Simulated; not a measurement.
# SiBH₂SClO: geometry optimisation

Method: RKS r2SCAN-D4/def2-SVP; program: unnamed code.

### 1 The system as given

7 atoms, charge 0, spin multiplicity 1.

Atoms are counted from 1 here; the program's logs count them from 0.

Bond lengths: Cl1–B2 1.754 Å, B2–O3 1.378 Å, B2–S5 1.860 Å, O3–Si4 1.730 Å, Si4–S5 2.158 Å, Si4–H6 1.496 Å, Si4–H7 1.496 Å. Angles: Cl1–B2–O3 123.4°, Cl1–B2–S5 125.3°, O3–B2–S5 111.4°, B2–O3–Si4 93.4°, O3–Si4–S5 86.7°, O3–Si4–H6 111.4°, O3–Si4–H7 111.3°, S5–Si4–H6 116.4°, S5–Si4–H7 116.3°, H6–Si4–H7 112.0°, B2–S5–Si4 68.5°.

As a file:

```xyz
7

Cl   -1.95481   -1.99936   -0.98449
B    -0.83039   -0.76100   -0.45773
O     0.17733   -0.99005    0.45450
Si    0.74581    0.64318    0.39180
S    -0.83160    1.00667   -1.03598
H     0.60996    1.31985    1.71897
H     2.14501    0.71271   -0.13267
```

### 2 Relaxation

File input.yaml:

```yaml
crystal:
  periodic: [false, false, false]
  atoms:
    - { symbol: Cl, position_ang: [-1.954812, -1.999358, -0.984488] }
    - { symbol: B, position_ang: [-0.830394, -0.761003, -0.457733] }
    - { symbol: O, position_ang: [0.177328, -0.990049, 0.454498] }
    - { symbol: Si, position_ang: [0.745812, 0.643175, 0.391801] }
    - { symbol: S, position_ang: [-0.831601, 1.006675, -1.03598] }
    - { symbol: H, position_ang: [0.609959, 1.319852, 1.718975] }
    - { symbol: H, position_ang: [2.145008, 0.712708, -0.132673] }
basis:
  gaussian: { orbitals: def2-SVP }
hamiltonian:
  xc: r2scan
  dispersion: d4
output:
  forces: true
relax:
  f_tol: 0.003
  max_steps: 120
```

On the command line:

```console
dft run input.yaml --threads 1 --pin off --max-ram 2560MiB --backend cpu --events-out ev --progress --plain --runs-dir out
```

What time and memory should one allow on 1 thread of Intel Xeon Platinum 8488C (Sapphire Rapids), shared host?

About 34 s, with a peak of 0.21 GiB.
